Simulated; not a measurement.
# Pa: a line through an energy map

Aim: follow the energy of Pa (I4/mmm, No. 139; 1 atom in the cell) along one coordinate, c/a of the conventional cell, with the other held at volume per atom = 25.54 Å³.

Method: DFT PBE, scalar-relativistic, plane waves, PAW.

18 further runs of the same task are left out: 1 for a known fault of the program, 17 set aside as unsound or not needed.

**1. Starting point**

It takes space group I4/mmm (No. 139, tetragonal). Conventional cell: a = 3.935 Å, b = 3.935 Å, c = 3.193 Å, α = 90.00°, β = 90.00°, γ = 90.00°. Pa (site symmetry 4/mmm) has 10 Pa at 3.19 to 3.21 Å as nearest neighbours.

Structure file:

```cif
data_structure
_symmetry_space_group_name_H-M 'I4/mmm'
_symmetry_Int_Tables_number 139
_cell_length_a 3.9346
_cell_length_b 3.9346
_cell_length_c 3.1926
_cell_angle_alpha 90.000
_cell_angle_beta 90.000
_cell_angle_gamma 90.000
_cell_volume 49.43
loop_
_atom_site_label
_atom_site_type_symbol
_atom_site_symmetry_multiplicity
_atom_site_Wyckoff_symbol
_atom_site_fract_x
_atom_site_fract_y
_atom_site_fract_z
_atom_site_occupancy
Pa1 Pa 2 a 0.00000 0.00000 0.00000 1
```

It is the result of an earlier relaxation at this level (volume 24.71 Å³/atom; gap on the mesh: none (metal)).

**2. What is varied**

The energy is mapped over volume and the cell's shape.

- volume per atom: 7 values from 23.88 to 28.87 Å³
- c/a of the conventional cell: 7 values from 0.749 to 0.879

Nothing else is relaxed (symmetry fixes all fractional coordinates). Energies count from the relaxed crystal. Points are written as (first, second).

**3. Point (25.54 Å³, 0.749)**

The input, input.yaml:

```yaml
crystal:
  lattice:
    - [-2.0429999745, 2.0429999745, 1.5300026809]
    - [2.0429999745, -2.0429999745, 1.5300026809]
    - [2.0429999745, 2.0429999745, -1.5300026809]
  atoms:
    - { symbol: Pa, position: [0.0, 0.0, 0.0] }
basis:
  ecutwfc: 420
kpoints:
  mp_grid: { grid: [20, 20, 20] }
hamiltonian:
  xc: pbe
scf:
  occupations: { method: gaussian, width: 0.15 }
output:
  forces: true
  stress: true
  eigenvalues: true
```

On the command line:

```bash
dft run input.yaml --threads 2 --pin off --max-ram 5120MiB --backend cpu --events-out ev --progress --plain --runs-dir out
```

The program printed:

```text
Warning: RAYON_NUM_THREADS=2 ignored (pool sized by the plan → 2); use --threads N
band count auto-derived: 16 (N_el = 13.0; filled up to band 7; 11 by the electrons, moments and atoms)
Engine: dft, x86_64-unknown-linux-gnu
Pseudopotentials: kind: paw
Pseudopotential: Pa, paw, valence charge 13, recommended cutoff 420 eV (normal), Pa.paw
Functional definition: PBE
  parameter kappa = 0.804
  parameter beta = 0.06672455060314922
  exchange = pbe_x(kappa = kappa, mu = beta*pi^2/3)
  correlation = pbe_c(beta = beta)
Crystal: 1 atoms, lattice volume = 25.544 Å³
Basis set: ecut = 420 eV, 497 PW (Γ), exchange–correlation on 48×48×48 points (8 copies of the dense FFT grid, shifted against one another)
Bands: 16, of which v1, the nominal top of the filled ones, is band 7 counted from 1 (6 counted from 0)
Symmetry: 16 space group operations
Space group: I4/mmm (ITA 139), of the structure as read, at distance tolerance 2.9e-5 Å
k-points: 641 of 8000
Non-local potential: Pa, projectors of the file, l = 0: 3, l = 1: 2, l = 2: 2, l = 3: 3
PAW form: soft (Blöchl's): semilocal exchange-correlation on the pseudo side does not see the compensation charge
PAW one-centre angular grid: Pa, 590 points (default); XC on 64 Gauss nodes
Initial density: superposition of atomic densities (neutral atoms: chi_scale 0, normalization atom), corrected by the library's trained network
Initial wavefunctions: pseudopotential atomic-orbital guess
Functional: x = pbe(κ = 0.804, μ = 0.2195149727645171), c = pbe(β = 0.06672455060314922)
SCF iter   1: F=—  HF=-13647.752979 eV  |F-HF|=—  |Δ(HF+E_count)|=         —  Δρ=1.29e-2  dr2=2.05e-2  ethr=1.77e-3  ⟨swp⟩=5.5  Hψ=56806  notcnv=0
preconditioner: auto → none  [metal: Δε(μ)=0.000 eV  Ē_g=13.386 eV  σ=0.150 eV  W_gap=0.00  n_scr=4 (ndim 8)  ℏωp=24.4 eV  f_vac=0.000  D(μ)=2.57/eV (n_scr^D=34)  sad-step TF]
SCF iter   2: F=—  HF=-13647.755903 eV  |F-HF|=—  |Δ(HF+E_count)|=   2.92e-3  Δρ=7.77e-3  dr2=8.44e-3  ethr=1.58e-4  ⟨swp⟩=1.0  Hψ=15384  notcnv=0  defer=1
SCF iter   3: F=—  HF=-13647.757063 eV  |F-HF|=—  |Δ(HF+E_count)|=   1.16e-3  Δρ=9.08e-4  dr2=2.49e-4  ethr=6.49e-5  ⟨swp⟩=1.9  Hψ=10980  notcnv=0  defer=1
SCF iter   4: F=—  HF=-13647.756975 eV  |F-HF|=—  |Δ(HF+E_count)|=   8.77e-5  Δρ=2.53e-4  dr2=1.43e-5  ethr=1.92e-6  ⟨swp⟩=2.5  Hψ=12684  notcnv=0  defer=1
SCF iter   5: F=—  HF=-13647.756971 eV  |F-HF|=—  |Δ(HF+E_count)|=   4.25e-6  Δρ=4.05e-5  dr2=3.69e-7  ethr=1.10e-7  ⟨swp⟩=2.2  Hψ=13232  notcnv=0  defer=1
SCF iter   6: F=-13647.756971 eV  HF=-13647.756971 eV  |F-HF|=4.93e-10  |Δ(HF+E_count)|=   8.46e-8  Δρ=5.63e-6  dr2=4.58e-9  ethr=7.69e-10  ⟨swp⟩=8.3  Hψ=45885  notcnv=0
SCF 1 converged in 6 iterations: F = -13647.756971 eV  dr2 = 4.58e-9
SCF converged after 6 iterations
Free energy (F): -13647.756971 eV
Harris-Foulkes:  -13647.756971 eV  (|F-HF|=4.93e-10)
Internal energy: -13647.727887 eV  (E = F + TS)
E sigma→0 (E₀):  -13647.742429 eV
Entropy (-TS):   -0.029083 eV (-29.083 meV/atom)
Fermi energy:    19.501405 eV
--- Per-component energies (eV) ---
  E_band       = 55.211458
  E_kinetic    = 251.196272
  E_local      = -303.508447  (includes V_loc(G=0)·N_el)
  E_nonlocal   = 190.002274
  E_hartree    = 99.037891
  E_xc         = -236.273541
  E_vxc        = -180.088264  (∫ρ·V_xc dr)
  E_paw        = -12460.214255  (= ΣΔE_a)
  E_vpaw       = -100.467171  (= ΣTr[D̂ρ^β])
  E_aug_tail   = 0.000004  (compensation charges beyond the density's cutoff)
  E_ewald      = -1187.968086
  E_smearing   = -0.029083  (= −TS)
  E_closure    = -0.000000  (closes the sum)
  Σ components = -13647.756971   (vs F -13647.756971, Δ=0.00e0)
--- Forces (eV/Å), atoms counted from 1 ---
  atom   1  Pa     0.00000000     0.00000000     0.00000000
  max |Σ_I F_I| component: 1.97e-31 eV/Å
--- Stress (GPa, compression-positive) ---
       -6.735118       0.000000       0.000000
        0.000000      -6.735118      -0.000000
        0.000000       0.000000       7.848882
  P = ⅓ Tr σ = -1.8738 GPa (-18.738 kbar)
--- Band table (eV; the first three rows and the last of 641) ---
  k-point 0: bands = ["-22.3919", "2.7174", "2.7174", "3.7126", "14.9659", "18.7684", "19.1841", "19.1841", "20.5288", "21.1547", "21.1547", "21.1655", "22.2509", "22.4719", "23.8650", "23.8650"]
  k-point 1: bands = ["-22.3841", "2.6074", "2.7243", "3.6970", "15.0991", "18.7786", "19.1792", "19.2235", "20.5411", "21.0801", "21.1571", "21.2547", "22.1539", "22.4362", "23.8317", "24.0933"]
  k-point 2: bands = ["-22.3614", "2.3014", "2.7445", "3.6521", "15.4536", "18.8178", "19.1652", "19.3476", "20.5778", "21.0338", "21.1661", "21.3487", "21.9124", "22.4114", "23.7351", "24.6430"]
  k-point 640: bands = ["-21.7609", "0.1014", "0.1014", "2.4779", "15.6370", "16.6256", "20.3214", "20.5644", "20.5644", "21.2313", "21.4786", "21.4786", "21.8464", "29.7201", "29.7201", "30.6802"]
```

Run time: 10 s. Hardware: 2 threads of Intel Xeon Platinum 8488C (Sapphire Rapids), shared host; peak memory 0.57 GiB.

Energy on the map's scale: 68 meV/atom.

**4. Grid point (25.54 Å³, 0.769)**

The input, input.yaml:

```yaml
crystal:
  lattice:
    - [-2.0248672034, 2.0248672034, 1.5575278529]
    - [2.0248672034, -2.0248672034, 1.5575278529]
    - [2.0248672034, 2.0248672034, -1.5575278529]
  atoms:
    - { symbol: Pa, position: [0.0, 0.0, 0.0] }
basis:
  ecutwfc: 420
kpoints:
  mp_grid: { grid: [20, 20, 20] }
hamiltonian:
  xc: pbe
scf:
  occupations: { method: gaussian, width: 0.15 }
output:
  forces: true
  stress: true
  eigenvalues: true
```

On the command line:

```bash
dft run input.yaml --threads 2 --pin off --max-ram 5120MiB --backend cpu --events-out ev --progress --plain --runs-dir out
```

The program printed:

```text
[... 29 lines left out ...]
SCF 1 converged in 6 iterations: F = -13647.791338 eV  dr2 = 3.40e-9
SCF converged after 6 iterations
Free energy (F): -13647.791338 eV
Harris-Foulkes:  -13647.791338 eV  (|F-HF|=1.32e-9)
Internal energy: -13647.762833 eV  (E = F + TS)
E sigma→0 (E₀):  -13647.777085 eV
Entropy (-TS):   -0.028505 eV (-28.505 meV/atom)
Fermi energy:    19.526481 eV
--- Per-component energies (eV) ---
  E_band       = 55.390427
  E_kinetic    = 250.987113
  E_local      = -301.006263  (includes V_loc(G=0)·N_el)
  E_nonlocal   = 189.942796
  E_hartree    = 97.964009
  E_xc         = -236.226035
  E_vxc        = -180.018963  (∫ρ·V_xc dr)
  E_paw        = -12460.181357  (= ΣΔE_a)
  E_vpaw       = -100.443107  (= ΣTr[D̂ρ^β])
  E_aug_tail   = 0.000004  (compensation charges beyond the density's cutoff)
  E_ewald      = -1189.243099
  E_smearing   = -0.028505  (= −TS)
  E_closure    = -0.000000  (closes the sum)
  Σ components = -13647.791338   (vs F -13647.791338, Δ=0.00e0)
--- Forces (eV/Å), atoms counted from 1 ---
  atom   1  Pa    -0.00000000     0.00000000     0.00000000
  max |Σ_I F_I| component: 2.62e-32 eV/Å
--- Stress (GPa, compression-positive) ---
       -5.534539       0.000000      -0.000000
        0.000000      -5.534539       0.000000
        0.000000       0.000000       4.013729
  P = ⅓ Tr σ = -2.3518 GPa (-23.518 kbar)
--- Band table (eV; the first three rows and the last of 641) ---
  k-point 0: bands = ["-22.3682", "2.7778", "2.7778", "3.5834", "14.9528", "18.9552", "19.1998", "19.1998", "20.4236", "21.2105", "21.2105", "21.4735", "22.2714", "22.4087", "23.5124", "23.5124"]
  k-point 1: bands = ["-22.3601", "2.6658", "2.7844", "3.5665", "15.0885", "18.9155", "19.1953", "19.2851", "20.4354", "21.1832", "21.2115", "21.5151", "22.1384", "22.3771", "23.4794", "23.7763"]
  k-point 2: bands = ["-22.3366", "2.3545", "2.8038", "3.5180", "15.4503", "18.8787", "19.1821", "19.4715", "20.4707", "21.1499", "21.2165", "21.5976", "21.8523", "22.3656", "23.3836", "24.3677"]
  k-point 640: bands = ["-21.7158", "0.1437", "0.1437", "2.2539", "15.6548", "16.5430", "20.2425", "20.5919", "20.5919", "21.1250", "21.5556", "21.5556", "21.8522", "29.5886", "29.5886", "30.5595"]
```

Run time: 11 s. Hardware: 2 threads of Intel Xeon Platinum 8488C (Sapphire Rapids), shared host; peak memory 0.56 GiB.

Energy on the map's scale: 33 meV/atom.

**5. Grid point (25.54 Å³, 0.790)**

The input, input.yaml:

```yaml
crystal:
  lattice:
    - [-2.0069379301, 2.0069379301, 1.5854809647]
    - [2.0069379301, -2.0069379301, 1.5854809647]
    - [2.0069379301, 2.0069379301, -1.5854809647]
  atoms:
    - { symbol: Pa, position: [0.0, 0.0, 0.0] }
basis:
  ecutwfc: 420
kpoints:
  mp_grid: { grid: [20, 20, 20] }
hamiltonian:
  xc: pbe
scf:
  occupations: { method: gaussian, width: 0.15 }
output:
  forces: true
  stress: true
  eigenvalues: true
```

On the command line:

```bash
dft run input.yaml --threads 2 --pin off --max-ram 5120MiB --backend cpu --events-out ev --progress --plain --runs-dir out
```

The program printed:

```text
Warning: RAYON_NUM_THREADS=2 ignored (pool sized by the plan → 2); use --threads N
band count auto-derived: 16 (N_el = 13.0; filled up to band 7; 11 by the electrons, moments and atoms)
[... 8 set-up lines as earlier in the session ...]
Crystal: 1 atoms, lattice volume = 25.544 Å³
Basis set: ecut = 420 eV, 497 PW (Γ), exchange–correlation on 48×48×48 points (8 copies of the dense FFT grid, shifted against one another)
Bands: 16, of which v1, the nominal top of the filled ones, is band 7 counted from 1 (6 counted from 0)
[... 2 set-up lines as earlier in the session ...]
k-points: 641 of 8000
[... 6 set-up lines as earlier in the session ...]
SCF iter   1: F=—  HF=-13647.805037 eV  |F-HF|=—  |Δ(HF+E_count)|=         —  Δρ=1.13e-2  dr2=1.08e-2  ethr=1.77e-3  ⟨swp⟩=5.5  Hψ=56470  notcnv=0
preconditioner: auto → none  [metal: Δε(μ)=0.006 eV  Ē_g=13.357 eV  σ=0.150 eV  W_gap=0.02  n_scr=4 (ndim 8)  ℏωp=24.4 eV  f_vac=0.000  D(μ)=2.54/eV (n_scr^D=34)  sad-step TF]
SCF iter   2: F=—  HF=-13647.809200 eV  |F-HF|=—  |Δ(HF+E_count)|=   4.16e-3  Δρ=6.64e-3  dr2=4.02e-3  ethr=8.29e-5  ⟨swp⟩=1.0  Hψ=15387  notcnv=0
SCF iter   3: F=—  HF=-13647.811231 eV  |F-HF|=—  |Δ(HF+E_count)|=   2.03e-3  Δρ=5.62e-4  dr2=7.58e-5  ethr=3.09e-5  ⟨swp⟩=1.9  Hψ=11692  notcnv=0
SCF iter   4: F=—  HF=-13647.811214 eV  |F-HF|=—  |Δ(HF+E_count)|=   1.65e-5  Δρ=1.58e-4  dr2=5.21e-6  ethr=5.83e-7  ⟨swp⟩=2.6  Hψ=13285  notcnv=0
SCF iter   5: F=—  HF=-13647.811213 eV  |F-HF|=—  |Δ(HF+E_count)|=   1.23e-6  Δρ=3.21e-5  dr2=1.86e-7  ethr=4.01e-8  ⟨swp⟩=1.9  Hψ=11699  notcnv=0
SCF iter   6: F=-13647.811213 eV  HF=-13647.811213 eV  |F-HF|=1.65e-9  |Δ(HF+E_count)|=   1.81e-8  Δρ=4.48e-6  dr2=3.42e-9  ethr=7.69e-10  ⟨swp⟩=7.8  Hψ=44118  notcnv=0
SCF 1 converged in 6 iterations: F = -13647.811213 eV  dr2 = 3.42e-9
SCF converged after 6 iterations
Free energy (F): -13647.811213 eV
Harris-Foulkes:  -13647.811213 eV  (|F-HF|=1.65e-9)
Internal energy: -13647.782758 eV  (E = F + TS)
E sigma→0 (E₀):  -13647.796985 eV
Entropy (-TS):   -0.028455 eV (-28.455 meV/atom)
Fermi energy:    19.549060 eV
--- Per-component energies (eV) ---
  E_band       = 55.555266
  E_kinetic    = 250.826190
  E_local      = -298.976543  (includes V_loc(G=0)·N_el)
  E_nonlocal   = 189.922628
  E_hartree    = 97.090205
  E_xc         = -236.180355
  E_vxc        = -179.953928  (∫ρ·V_xc dr)
  E_paw        = -12460.171602  (= ΣΔE_a)
  E_vpaw       = -100.444153  (= ΣTr[D̂ρ^β])
  E_aug_tail   = 0.000004  (compensation charges beyond the density's cutoff)
  E_ewald      = -1190.293284
  E_smearing   = -0.028455  (= −TS)
  E_closure    = 0.000000  (closes the sum)
  Σ components = -13647.811213   (vs F -13647.811213, Δ=0.00e0)
--- Forces (eV/Å), atoms counted from 1 ---
  atom   1  Pa     0.00000000     0.00000000     0.00000000
  max |Σ_I F_I| component: 2.22e-31 eV/Å
--- Stress (GPa, compression-positive) ---
       -4.197073       0.000000       0.000000
        0.000000      -4.197073       0.000000
        0.000000      -0.000000       0.317553
  P = ⅓ Tr σ = -2.6922 GPa (-26.922 kbar)
--- Band table (eV; the first three rows and the last of 641) ---
  k-point 0: bands = ["-22.3483", "2.8306", "2.8306", "3.4742", "14.9405", "19.1480", "19.2169", "19.2169", "20.3196", "21.2680", "21.2680", "21.7927", "22.2947", "22.3514", "23.1828", "23.1828"]
  k-point 1: bands = ["-22.3399", "2.7169", "2.8369", "3.4561", "15.0789", "19.0207", "19.2127", "19.3847", "20.3304", "21.2545", "21.2673", "21.8200", "22.1043", "22.3338", "23.1506", "23.4936"]
  k-point 2: bands = ["-22.3155", "2.4009", "2.8551", "3.4038", "15.4485", "18.9241", "19.2006", "19.6134", "20.3629", "21.2423", "21.2678", "21.7800", "21.8832", "22.3313", "23.0571", "24.1251"]
  k-point 640: bands = ["-21.6757", "0.1860", "0.1860", "2.0454", "15.6731", "16.4665", "20.1711", "20.6140", "20.6140", "21.0338", "21.6303", "21.6303", "21.8620", "29.4798", "29.4798", "30.4272"]
```

It took 10 s on 2 threads of Intel Xeon Platinum 8488C (Sapphire Rapids), shared host; peak memory 0.57 GiB.

Energy on the map's scale: 13 meV/atom.

**6. A run with other settings**

input.yaml, as its differences from that of step 5:

```diff
@@ -15,5 +15,6 @@
   occupations: { method: gaussian, width: 0.15 }
+  max_iter: 3
 output:
   forces: true
+  eigenvalues: true
   stress: true
-  eigenvalues: true
```

On the command line:

```bash
dft run input.yaml --threads 2 --pin off --max-ram 5120MiB --backend cpu --events-out ev --progress --plain --runs-dir out
```

The program printed:

```text
Warning: RAYON_NUM_THREADS=2 ignored (pool sized by the plan → 2); use --threads N
band count auto-derived: 16 (N_el = 13.0; filled up to band 7; 11 by the electrons, moments and atoms)
[... 8 set-up lines as earlier in the session ...]
Crystal: 1 atoms, lattice volume = 25.544 Å³
Basis set: ecut = 420 eV, 497 PW (Γ), exchange–correlation on 48×48×48 points (8 copies of the dense FFT grid, shifted against one another)
Bands: 16, of which v1, the nominal top of the filled ones, is band 7 counted from 1 (6 counted from 0)
[... 2 set-up lines as earlier in the session ...]
k-points: 641 of 8000
[... 6 set-up lines as earlier in the session ...]
SCF iter   1: F=—  HF=-13647.804979 eV  |F-HF|=—  |Δ(HF+E_count)|=         —  Δρ=1.13e-2  dr2=1.09e-2  ethr=1.77e-3  ⟨swp⟩=3.7  Hψ=106834  notcnv=0
preconditioner: auto → none  [metal: Δε(μ)=0.006 eV  Ē_g=13.357 eV  σ=0.150 eV  W_gap=0.02  n_scr=4 (ndim 8)  ℏωp=24.4 eV  f_vac=0.000  D(μ)=2.54/eV (n_scr^D=34)  sad-step TF]
SCF iter   2: F=—  HF=-13647.809181 eV  |F-HF|=—  |Δ(HF+E_count)|=   4.20e-3  Δρ=6.62e-3  dr2=4.00e-3  ethr=8.40e-5  ⟨swp⟩=3.1  Hψ=59070  notcnv=0
SCF iter   3: F=—  HF=-13647.811226 eV  |F-HF|=—  |Δ(HF+E_count)|=   2.05e-3  Δρ=5.77e-4  dr2=7.84e-5  ethr=3.07e-5  ⟨swp⟩=3.3  Hψ=60865  notcnv=0
Error: did not converge after 3 iterations: dr2 = 7.84e-5 (threshold 1.00e-7), under the density mixer `msr1`, which `scf.mixing.algorithm: auto` chose by the deck's other keys (type `scf.mixing.algorithm: msr1` to keep it); raise `scf.max_iter`, which need not help a stalled SCF, or adjust the mixing (`scf.mixing`) or, under a smearing, its width (`scf.occupations.width`, in either direction: another width is another result); this SCF holds its density and magnetisation to the symmetry operations that it keeps, and cannot end on a state that breaks one of them: if the state sought breaks one, re-run with `crystal.symmetry.detect: false`, without `crystal.symmetry.time_reversal: true`, on a non-collinear deck whose state breaks time reversal, with `crystal.symmetry.time_reversal: false` beside it (there exact exchange or a DFT+U term alone can polarise the run; a magnetic state wants starting moments), where the deck allows it (that run may end on another state, and need not converge either); this run sums exchange and correlation on more points than the dense box has (`basis.xc_grid`), where a deck that converges on the dense box may not converge: try another level (where the key is left out runs that use forces, runs that use the stress, dielectric runs by a finite field, finite-displacement phonons, runs of phonons.displacement_patterns under a GGA or a meta-GGA, phonons by method: dfpt, dielectric runs by the response, runs on support functions, runs on PAW files under a meta-GGA or a hybrid on one, runs at kind: all_electron or under a hybrid on a GGA, runs under a text's formulas of a gradient, and runs on PAW files that evaluate rPW86 or Becke's exchange or LYP's correlation can take a finer level, which can go by the root key accuracy; a number is taken as typed), or, where it is served, `1`, the dense box, on which forces and the stress change with where the atoms sit on the grid; a lower level also moves a field's Born charges, by the response (dielectric, § Limitations, in the input reference) or by a finite field; under a meta-GGA, try another mixer (`scf.mixing.algorithm: anderson` or `broyden`); mind that the stability of the state on which such a run converges can go unchecked at the default of `scf.lower_state_search`; see `basis.xc_grid`, Limitations — the other mixer that `auto` picks from is left to try (`scf.mixing.algorithm: broyden`); it can need more iterations, either can converge an SCF that the other leaves open, and the two can end on different states; the input reference at `scf.mixing.algorithm` says more, and from which start to try it
```

It took 10 s on 2 threads of Intel Xeon Platinum 8488C (Sapphire Rapids), shared host; peak memory 0.52 GiB.

Convergence of the two runs. The quantity is the density residual dr2, in eV.

| cycle | this run | step 5 |
| --- | --- | --- |
| 1 | 0.0109 | 0.0108 |
| 2 | 0.004 | 0.00402 |
| 3 | 7.8e-5 | 7.6e-5 |
| 4 | - | 5.2e-6 |
| 5 | - | 1.9e-7 |
| 6 | - | 3.4e-9 |

**7. What went wrong**

No self-consistency after 3 cycles. The density residual dr2 fell from 0.0109 to 7.8e-5 eV (threshold 1.0e-7) and was still falling. Nothing that it prints is a result.

Look at the input: scf.max_iter is 3. The limit on iterations ended the loop before it was done.

Remedy: delete scf.max_iter (the default then holds).

(Continued in part 2 of 2.)
